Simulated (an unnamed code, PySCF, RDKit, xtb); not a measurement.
# Si4H8F+: a search for the lowest isomer, part 2 of 2

Task: start from the formula Si4H8F+ (charge +1), draw up candidate structures, narrow them down in stages, and characterise the one that lies lowest at 298.15 K.

xtb, the unnamed code and PySCF; isolated molecules.

## Step 11: c039b at CCSD(T)/def2-SVP

File input.yaml:

```yaml
crystal:
  periodic: [false, false, false]
  atoms:
    - {symbol: F, position_ang: [-1.800920, 0.374106, -0.843712]}
    - {symbol: Si, position_ang: [-2.182468, 0.996143, 0.835459]}
    - {symbol: Si, position_ang: [-0.505150, 2.632429, 0.525120]}
    - {symbol: Si, position_ang: [-0.461957, 1.430268, -1.509574]}
    - {symbol: Si, position_ang: [1.407640, 2.611970, 1.925295]}
    - {symbol: H, position_ang: [-1.928851, -0.203077, 1.658189]}
    - {symbol: H, position_ang: [-3.612922, 1.340865, 0.718681]}
    - {symbol: H, position_ang: [-1.169559, 3.937514, 0.280307]}
    - {symbol: H, position_ang: [0.592745, 0.433317, -1.779873]}
    - {symbol: H, position_ang: [-1.081952, 1.980266, -2.730928]}
    - {symbol: H, position_ang: [1.862241, 1.204029, 2.005409]}
    - {symbol: H, position_ang: [2.414963, 3.483751, 1.279880]}
    - {symbol: H, position_ang: [0.973950, 3.130022, 3.242392]}
basis:
  gaussian:
    orbitals: def2-SVP
total_charge: 1
correlation:
  method: ccsd_t
  frozen_orbitals: {F: 1, Si: 5, H: 0}
```

Command:

```sh
dft run input.yaml --threads 2 --pin off --max-ram 4350MiB --events-out events.jsonl --progress --plain --runs-dir runs
```

Standard output, cut to the lines that bear on the results:

```text
Warning: RAYON_NUM_THREADS=2 ignored (pool sized by the plan → 2); use --threads N
Functional definition: HF
  name "HF"
[...]
1205 factors; integrals over basis functions are off by at most 1.2e-3 eV
[...]
mean field -34263.71852911 eV, -1259.1684311622 hartree, gradient 1.7e-6 eV, S^2 0.000000; 0 other end points of the search recorded, 0 dependent functions left out
21 core orbitals not correlated: weight in the atoms' cores, before any rotation towards them, 1.000 or more for the frozen orbitals, at most 0.000 for the correlated occupied ones
reference -34263.71852911 eV, -1259.1684311622 hartree; 15, 15 occupied and 90, 90 virtual orbitals, 1205 factors
second order -15.33919272 eV of doubles, -0.00000000 eV of singles
cycle   1  -16.71380065 eV  change    -1.4e0 eV  update   1.1e-1
[...]
cycle   9  -17.42253985 eV  change   -2.0e-5 eV  update   2.0e-5
perturbative correction -0.44780021 eV, -0.0164563543 hartree
Total energy: -34281.58886917 eV, -1259.8251540465 hartree
```

Wall time 15 s (2 threads of Arm Neoverse V2, shared host); peak memory 0.61 GiB.

## Step 12: Free energies and the winner

Energies in kcal/mol from c661a; G adds the thermal terms to the CCSD(T)/def2-SVP + MP2/def2-TZVPP - MP2/def2-SVP energy.

| label | SMILES | spin | B3LYP/6-31G* | HF/def2-SVP | MP2/def2-SVP | CCSD(T)/def2-SVP + MP2/def2-TZVPP - MP2/def2-SVP | G | share at equilibrium | T1 |
| --- | --- | --- | --- | --- | --- | --- | --- | --- | --- |
| c661a | [F+]1[SiH2][SiH2][SiH2][SiH2]1 | singlet | 0.0 | 0.0 | 0.0 | 0.0 | 0.0 | 100.0 % | 0.013 |
| c039b | [SiH3][SiH]1[SiH2][F+][SiH2]1 | singlet | 6.2 | 9.1 | 7.2 | 7.1 | 6.7 | < 0.1 % | 0.013 |
| c993d | [SiH3][Si@@H]1[F+][SiH2][SiH2]1 | singlet | 6.9 | 10.5 | 9.9 | 9.0 | 7.9 | < 0.1 % | 0.013 |

Lowest found: c661a, `[F+]1[SiH2][SiH2][SiH2][SiH2]1`, a singlet of point group C2. Bond lengths: F1–Si2 1.819 Å, Si2–Si3 2.362 Å, Si3–Si4 2.373 Å, F1–Si5 1.820 Å, Si4–Si5 2.362 Å, Si2–H6 1.477 Å, Si2–H7 1.476 Å, Si3–H8 1.481 Å, Si3–H9 1.482 Å, Si4–H10 1.481 Å, Si4–H11 1.482 Å, Si5–H12 1.476 Å, Si5–H13 1.477 Å. Some angles: F1–Si2–Si3 99.6°, Si2–F1–Si5 134.5°, Si2–Si3–Si4 100.7°, Si3–Si4–Si5 100.7°, F1–Si5–Si4 99.6°, F1–Si2–H6 99.6°, F1–Si2–H7 99.5°, Si3–Si2–H6 118.3°, Si3–Si2–H7 120.4°, Si2–Si3–H8 109.3°.

```xyz
13

F    -0.6152    2.3952   -0.5552
Si   -1.9803    1.3605    0.0574
Si   -1.1944   -0.7649   -0.6085
Si    0.4411   -0.1463   -2.2124
Si    0.8669    2.0844   -1.5642
H    -3.1010    1.9587   -0.6952
H    -1.9633    1.7520    1.4800
H    -2.3172   -1.5460   -1.1756
H    -0.5798   -1.4139    0.5735
H     1.6935   -0.9306   -2.1176
H    -0.1216   -0.1227   -3.5831
H     0.7337    3.1856   -2.5373
H     1.9121    2.3298   -0.5505
```

## Step 13: Density, orbitals and dipole (PBE0/def2-SVPD)

File input.yaml:

```yaml
crystal:
  periodic: [false, false, false]
  atoms:
    - {symbol: F, position_ang: [-0.615184, 2.395232, -0.555197]}
    - {symbol: Si, position_ang: [-1.980310, 1.360466, 0.057360]}
    - {symbol: Si, position_ang: [-1.194355, -0.764859, -0.608466]}
    - {symbol: Si, position_ang: [0.441147, -0.146291, -2.212420]}
    - {symbol: Si, position_ang: [0.866866, 2.084416, -1.564201]}
    - {symbol: H, position_ang: [-3.101036, 1.958676, -0.695150]}
    - {symbol: H, position_ang: [-1.963325, 1.751971, 1.479983]}
    - {symbol: H, position_ang: [-2.317166, -1.546039, -1.175581]}
    - {symbol: H, position_ang: [-0.579814, -1.413944, 0.573459]}
    - {symbol: H, position_ang: [1.693548, -0.930559, -2.117579]}
    - {symbol: H, position_ang: [-0.121644, -0.122652, -3.583052]}
    - {symbol: H, position_ang: [0.733665, 3.185615, -2.537299]}
    - {symbol: H, position_ang: [1.912105, 2.329784, -0.550527]}
basis:
  gaussian:
    orbitals: def2-SVPD
hamiltonian:
  xc: {name: PBE0}
output: {forces: true, orbitals: {seedname: orbitals}}
total_charge: 1
```

Command:

```sh
dft run input.yaml --threads 2 --pin off --max-ram 4350MiB --events-out events.jsonl --progress --plain --runs-dir runs
```

Standard output, cut to the lines that bear on the results:

```text
Warning: RAYON_NUM_THREADS=2 ignored (pool sized by the plan → 2); use --threads N
Functional definition: PBE0
  name "PBE0"
[...]
1773 factors; integrals over basis functions are off by at most 9.8e-4 eV
[...]
mean field -34323.98768176 eV, -1261.3832816703 hartree, gradient 1.1e-5 eV, S^2 0.000000; 0 other end points of the search recorded, 0 dependent functions left out
[...]
Atom 8 at    -0.579814    -1.413944     0.573459 Å, force     0.068728    -0.042299     0.107325 eV/Å
Atom 9 at     1.693548    -0.930559    -2.117579 Å, force     0.113854    -0.060921     0.046827 eV/Å
Atom 10 at    -0.121644    -0.122652    -3.583052 Å, force    -0.066474     0.013676    -0.115906 eV/Å
Atom 11 at     0.733665     3.185615    -2.537299 Å, force    -0.060401     0.085731    -0.073336 eV/Å
Atom 12 at     1.912105     2.329784    -0.550527 Å, force     0.054409     0.016228     0.112055 eV/Å
Dipole moment:    -0.008941     0.117317     0.035824 e Å
```

Wall time 9.3 s (2 threads of Arm Neoverse V2, shared host); peak memory 0.59 GiB.

## Step 14: Frequencies after a tight-binding relaxation (GFN2-xTB)

File start.xyz:

```xyz
13
c661a
F     -0.615184     2.395232    -0.555197
Si    -1.980310     1.360466     0.057360
Si    -1.194355    -0.764859    -0.608466
Si     0.441147    -0.146291    -2.212420
Si     0.866866     2.084416    -1.564201
H     -3.101036     1.958676    -0.695150
H     -1.963325     1.751971     1.479983
H     -2.317166    -1.546039    -1.175581
H     -0.579814    -1.413944     0.573459
H      1.693548    -0.930559    -2.117579
H     -0.121644    -0.122652    -3.583052
H      0.733665     3.185615    -2.537299
H      1.912105     2.329784    -0.550527
```

Command:

```sh
xtb start.xyz --gfn 2 --ohess tight --chrg 1
```

Standard output, cut to the lines that bear on the results:

```text
[...]
         ::                     SUMMARY                     ::
         :::::::::::::::::::::::::::::::::::::::::::::::::::::
         :: total energy             -15.350866857902 Eh    ::
         :: gradient norm              0.000080156979 Eh/a0 ::
         :: HOMO-LUMO gap              2.261322196672 eV    ::
         ::.................................................::
         :: SCC energy               -15.444985073035 Eh    ::
         :: -> isotropic ES            0.124733673148 Eh    ::
         :: -> anisotropic ES         -0.016449070921 Eh    ::
         :: -> anisotropic XC         -0.008317119346 Eh    ::
         :: -> dispersion             -0.009693943182 Eh    ::
         :: repulsion energy           0.094118215134 Eh    ::
         :: add. restraining           0.000000000000 Eh    ::
         :: total charge               1.000000000000 e     ::
         :::::::::::::::::::::::::::::::::::::::::::::::::::::
[...]
          | TOTAL ENERGY              -15.350866857908 Eh   |
          | TOTAL ENTHALPY            -15.272481235237 Eh   |
          | TOTAL FREE ENERGY         -15.320245111233 Eh   |
          | GRADIENT NORM               0.000080154893 Eh/α |
[...]
```

## Step 15: Electronic excitations (TD-CAM-B3LYP/def2-SVPD)

An in-house driver calls PySCF's response routines at TD-CAM-B3LYP/def2-SVPD; it has no typed input.

Standard output:

```text
coarse grid: 12544 points
cycle   1  E = -1261.7389507946  dE =  1.896e-01  |g| = 4.405e-01  |ddm| = 4.031e+00
cycle   2  E = -1261.7656681364  dE = -2.672e-02  |g| = 4.152e-01  |ddm| = 1.045e+00
cycle   3  E = -1261.7976017329  dE = -3.193e-02  |g| = 8.521e-02  |ddm| = 4.390e-01
cycle   4  E = -1261.7989187086  dE = -1.317e-03  |g| = 1.974e-02  |ddm| = 1.354e-01
cycle   5  E = -1261.7990576585  dE = -1.389e-04  |g| = 2.988e-03  |ddm| = 4.474e-02
cycle   6  E = -1261.7990619818  dE = -4.323e-06  |g| = 5.588e-04  |ddm| = 1.053e-02
final grid: 102288 points
cycle   7  E = -1261.9568035419  dE = -6.331e-06  |g| = 2.443e-03  |ddm| = 2.467e-02
cycle   8  E = -1261.9568029672  dE =  5.747e-07  |g| = 3.175e-03  |ddm| = 4.107e-03
cycle   9  E = -1261.9568045083  dE = -1.541e-06  |g| = 6.503e-05  |ddm| = 2.036e-03
cycle  10  E = -1261.9568045103  dE = -1.986e-09  |g| = 1.965e-05  |ddm| = 2.246e-04
cycle  11  E = -1261.9568045105  dE = -1.999e-10  |g| = 5.834e-06  |ddm| = 6.700e-05
converged SCF energy = -1261.9568045105

Static polarisability (au): isotropic 104.399, principal 87.363 111.553 114.282

Singlet excitations
state   eV       nm        f      main configurations
  1   5.5673    222.7   0.02985   H->L 0.87
  2   5.7856    214.3   0.05258   H-1->L 0.85
  3   6.2508    198.3   0.02216   H->L+2 0.77, H->L+1 0.20
  4   6.6150    187.4   0.00001   H-2->L 0.46, H-1->L+1 0.36
  5   6.6659    186.0   0.19200   H->L+1 0.70, H->L+2 0.19
  6   6.9649    178.0   0.01320   H-1->L+2 0.29, H-1->L+1 0.27, H-2->L 0.27
  7   7.1311    173.9   0.00126   H-4->L 0.69, H-5->L 0.09
  8   7.1526    173.3   0.03319   H->L+3 0.44, H-1->L+2 0.39

Triplet excitations (Tamm-Dancoff, eV): 4.8242 5.0719 5.7570
```

The roots found:

| excited state | energy (eV) | strength |
| --- | --- | --- |
| 1 | 5.567 | 0.0299 |
| 2 | 5.786 | 0.0526 |
| 3 | 6.251 | 0.0222 |
| 4 | 6.615 | 0.0000 |
| 5 | 6.666 | 0.1920 |
| 6 | 6.965 | 0.0132 |
| 7 | 7.131 | 0.0013 |
| 8 | 7.153 | 0.0332 |

## Step 16: NMR shieldings (GIAO PBE0/pcSseg-1)

An in-house driver calls PySCF's response routines at GIAO PBE0/pcSseg-1; it has no typed input.

Standard output:

```text
coarse grid: 12544 points
cycle   1  E = -1261.6845750980  dE =  2.287e-01  |g| = 4.278e-01  |ddm| = 3.205e+00
cycle   2  E = -1261.6792765604  dE =  5.299e-03  |g| = 5.146e-01  |ddm| = 8.432e-01
cycle   3  E = -1261.7251445468  dE = -4.587e-02  |g| = 7.821e-02  |ddm| = 3.838e-01
cycle   4  E = -1261.7262438930  dE = -1.099e-03  |g| = 1.485e-02  |ddm| = 8.997e-02
cycle   5  E = -1261.7263046169  dE = -6.072e-05  |g| = 2.625e-03  |ddm| = 2.481e-02
cycle   6  E = -1261.7263068345  dE = -2.218e-06  |g| = 5.092e-04  |ddm| = 4.854e-03
final grid: 102288 points
cycle   7  E = -1261.7586367136  dE = -1.609e-05  |g| = 3.154e-03  |ddm| = 1.302e-02
cycle   8  E = -1261.7586356490  dE =  1.065e-06  |g| = 4.003e-03  |ddm| = 4.238e-03
cycle   9  E = -1261.7586378983  dE = -2.249e-06  |g| = 4.932e-04  |ddm| = 2.382e-03
cycle  10  E = -1261.7586379274  dE = -2.913e-08  |g| = 5.980e-05  |ddm| = 3.354e-04
cycle  11  E = -1261.7586379282  dE = -7.606e-10  |g| = 2.492e-05  |ddm| = 1.133e-04
converged SCF energy = -1261.7586379282

GIAO shielding tensors (ppm)
atom      isotropic    diamagn.    paramagn.     s11        s22        s33       span
  0 F      427.203     479.926     -52.723    369.918    441.455    470.236    100.319
  1 Si     238.770     877.974    -639.204     75.384    229.003    411.922    336.538
  2 Si     464.108     881.705    -417.597    456.393    463.790    472.142     15.749
  3 Si     464.096     881.212    -417.116    456.286    463.720    472.283     15.998
  4 Si     238.611     877.718    -639.106     74.997    228.941    411.896    336.900
  5 H       24.937      27.110      -2.173     21.220     23.736     29.855      8.635
  6 H       24.785      27.803      -3.018     21.115     23.660     29.580      8.465
  7 H       26.954      28.231      -1.277     23.361     23.818     33.684     10.323
  8 H       27.016      29.565      -2.549     23.415     23.938     33.695     10.280
  9 H       26.955      28.317      -1.363     23.361     23.818     33.685     10.324
 10 H       27.017      28.155      -1.138     23.414     23.939     33.697     10.283
 11 H       24.781      26.379      -1.598     21.112     23.657     29.575      8.463
 12 H       24.939      28.152      -3.214     21.222     23.738     29.856      8.634
```

Isotropic shieldings, averaged over atoms that the bond graph makes equivalent (absolute, not shifts):

| atoms | shielding (ppm) |
| --- | --- |
| F1 | 427.2 |
| Si2, Si5 | 238.7 |
| Si3, Si4 | 464.1 |
| H6, H7, H12, H13 | 24.86 |
| H8, H9, H10, H11 | 26.99 |

## Step 17: One electron fewer at the same geometry (PBE0/def2-SVPD)

File input.yaml:

```yaml
crystal:
  periodic: [false, false, false]
  atoms:
    - symbol: F
      position_ang: [-0.615184, 2.395232, -0.555197]
    - symbol: Si
      position_ang: [-1.980310, 1.360466, 0.057360]
    - symbol: Si
      position_ang: [-1.194355, -0.764859, -0.608466]
    - symbol: Si
      position_ang: [0.441147, -0.146291, -2.212420]
    - symbol: Si
      position_ang: [0.866866, 2.084416, -1.564201]
    - symbol: H
      position_ang: [-3.101036, 1.958676, -0.695150]
    - symbol: H
      position_ang: [-1.963325, 1.751971, 1.479983]
    - symbol: H
      position_ang: [-2.317166, -1.546039, -1.175581]
    - symbol: H
      position_ang: [-0.579814, -1.413944, 0.573459]
    - symbol: H
      position_ang: [1.693548, -0.930559, -2.117579]
    - symbol: H
      position_ang: [-0.121644, -0.122652, -3.583052]
    - symbol: H
      position_ang: [0.733665, 3.185615, -2.537299]
    - symbol: H
      position_ang: [1.912105, 2.329784, -0.550527]
basis:
  gaussian: {orbitals: def2-SVPD}
total_charge: 2
magnetization: {spin_polarized: true, initial_magnetization: 1}
hamiltonian: {xc: pbe0}
```

Command:

```sh
dft run input.yaml --threads 2 --pin off --max-ram 4350MiB --events-out events.jsonl --progress --plain --runs-dir runs
```

Standard output, cut to the lines that bear on the results:

```text
Warning: RAYON_NUM_THREADS=2 ignored (pool sized by the plan → 2); use --threads N
[... 2 set-up lines as earlier in the session ...]
[...]
1677 factors; their error is unknown
[...]
mean field -34309.57917595 eV, -1260.8537788481 hartree, gradient 2.7e-5 eV, S^2 0.756551; 4 other end points of the search recorded, 0 dependent functions left out
reference -34309.57922528 eV, -1260.8537806609 hartree; 36, 35 occupied and 147, 148 virtual orbitals, 1677 factors
Total energy: -34309.57922528 eV, -1260.8537806609 hartree
```

Run time: 22 s. Hardware: 2 threads of Arm Neoverse V2, shared host; peak memory 0.82 GiB.

Difference from the parent: 14.41 eV.

## Step 18: One electron more at the same geometry (PBE0/def2-SVPD)

File input.yaml:

```yaml
crystal:
  periodic: [false, false, false]
  atoms:
    - {symbol: F, position_ang: [-0.615184, 2.395232, -0.555197]}
    - {symbol: Si, position_ang: [-1.980310, 1.360466, 0.057360]}
    - {symbol: Si, position_ang: [-1.194355, -0.764859, -0.608466]}
    - {symbol: Si, position_ang: [0.441147, -0.146291, -2.212420]}
    - {symbol: Si, position_ang: [0.866866, 2.084416, -1.564201]}
    - {symbol: H, position_ang: [-3.101036, 1.958676, -0.695150]}
    - {symbol: H, position_ang: [-1.963325, 1.751971, 1.479983]}
    - {symbol: H, position_ang: [-2.317166, -1.546039, -1.175581]}
    - {symbol: H, position_ang: [-0.579814, -1.413944, 0.573459]}
    - {symbol: H, position_ang: [1.693548, -0.930559, -2.117579]}
    - {symbol: H, position_ang: [-0.121644, -0.122652, -3.583052]}
    - {symbol: H, position_ang: [0.733665, 3.185615, -2.537299]}
    - {symbol: H, position_ang: [1.912105, 2.329784, -0.550527]}
basis:
  gaussian: {orbitals: def2-SVPD}
magnetization: {spin_polarized: true, initial_magnetization: 1}
hamiltonian: {xc: pbe0}
scf: {lower_state_search: off}
```

Command:

```sh
dft run input.yaml --threads 2 --pin off --max-ram 4350MiB --events-out events.jsonl --progress --plain --runs-dir runs
```

Standard output, cut to the lines that bear on the results:

```text
Warning: RAYON_NUM_THREADS=2 ignored (pool sized by the plan → 2); use --threads N
[... 2 set-up lines as earlier in the session ...]
[...]
1677 factors; their error is unknown
[...]
mean field -34328.80723979 eV, -1261.5603971608 hartree, gradient 6.3e-6 eV, S^2 0.754803; 0 other end points of the search recorded, 0 dependent functions left out
reference -34328.80728630 eV, -1261.5603988702 hartree; 37, 36 occupied and 146, 147 virtual orbitals, 1677 factors
Total energy: -34328.80728630 eV, -1261.5603988702 hartree
Checks for a lower state left out: stability, starts, cluster_reference, orbital_swaps, neighbouring_geometries, increment
```

It took 9.6 s on 2 threads of Arm Neoverse V2, shared host; peak memory 0.71 GiB.

Parent less the species with the added electron: 4.82 eV.

## Step 19: The triplet at the same geometry (PBE0/def2-SVPD)

Edit input.yaml of step 18 so:

```diff
@@ -18,4 +18,4 @@
   gaussian: {orbitals: def2-SVPD}
-magnetization: {spin_polarized: true, initial_magnetization: 1}
+total_charge: 1
+magnetization: {spin_polarized: true, initial_magnetization: 2}
 hamiltonian: {xc: pbe0}
-scf: {lower_state_search: off}
```

Command:

```sh
dft run input.yaml --threads 2 --pin off --max-ram 4350MiB --events-out events.jsonl --progress --plain --runs-dir runs
```

Standard output, cut to the lines that bear on the results:

```text
Warning: RAYON_NUM_THREADS=2 ignored (pool sized by the plan → 2); use --threads N
[... 2 set-up lines as earlier in the session ...]
[...]
1677 factors; their error is unknown
[...]
mean field -34319.30985394 eV, -1261.2113746684 hartree, gradient 7.3e-6 eV, S^2 2.009118; 2 other end points of the search recorded, 0 dependent functions left out
reference -34319.30990544 eV, -1261.2113765610 hartree; 37, 35 occupied and 146, 148 virtual orbitals, 1677 factors
Total energy: -34319.30990544 eV, -1261.2113765610 hartree
```

Wall time 69 s (2 threads of Arm Neoverse V2, shared host); peak memory 1.2 GiB.

It lies 4.68 eV above the singlet.

## Step 20: Summary of results

This closing draws on all 2 parts.

```
                                               quantity                                                                     value
                                 lowest structure found                               [F+]1[SiH2][SiH2][SiH2][SiH2]1, singlet, C2
                                          next finalist          [SiH3][SiH]1[SiH2][F+][SiH2]1, singlet, 6.7 kcal/mol higher in G
              share at equilibrium, among the finalists                                                                   100.0 %
                                                 funnel  41 starts, 24 minima at GFN2-xTB, 20 screening runs, 6 relaxed, 3 ranked
harmonic wavenumbers, lowest and highest (B3LYP/6-31G*)                                                          48 and 2345 cm⁻¹
                    rotational constants, same geometry                                            0.06946, 0.05996, 0.03428 cm⁻¹
                           HOMO energy (PBE0/def2-SVPD)                                                                 -12.63 eV
                           LUMO energy (PBE0/def2-SVPD)                                                                  -6.34 eV
                         HOMO–LUMO gap (PBE0/def2-SVPD)                                                                   6.29 eV
             lowest excitation (TD-CAM-B3LYP/def2-SVPD)                                                       5.57 eV (f = 0.030)
           strongest of the states computed, same level                                                       6.67 eV (f = 0.192)
    lowest triplet excitation, same level, Tamm-Dancoff                                                                   4.82 eV
                             vertical ionisation energy                                                                  14.41 eV
         vertical recombination energy (electron added)                                                                   4.82 eV
                          vertical triplet less singlet                                                                  +4.68 eV
```

What this shows: `[F+]1[SiH2][SiH2][SiH2][SiH2]1` comes out lowest. The margin of 6.7 kcal/mol over the next finalist is beyond the usual error of the last level; it says nothing of structures that weren't ranked. B3LYP/6-31G*, HF/def2-SVP and MP2/def2-SVP already put its bonding pattern lowest among the structures in one piece. 5 minima inside the window were never screened. The search is not exhaustive (a finite list of starts, one conformer a finalist), so a lower isomer can't be ruled out. Patterns outside the rules of the enumeration were met only by chance.
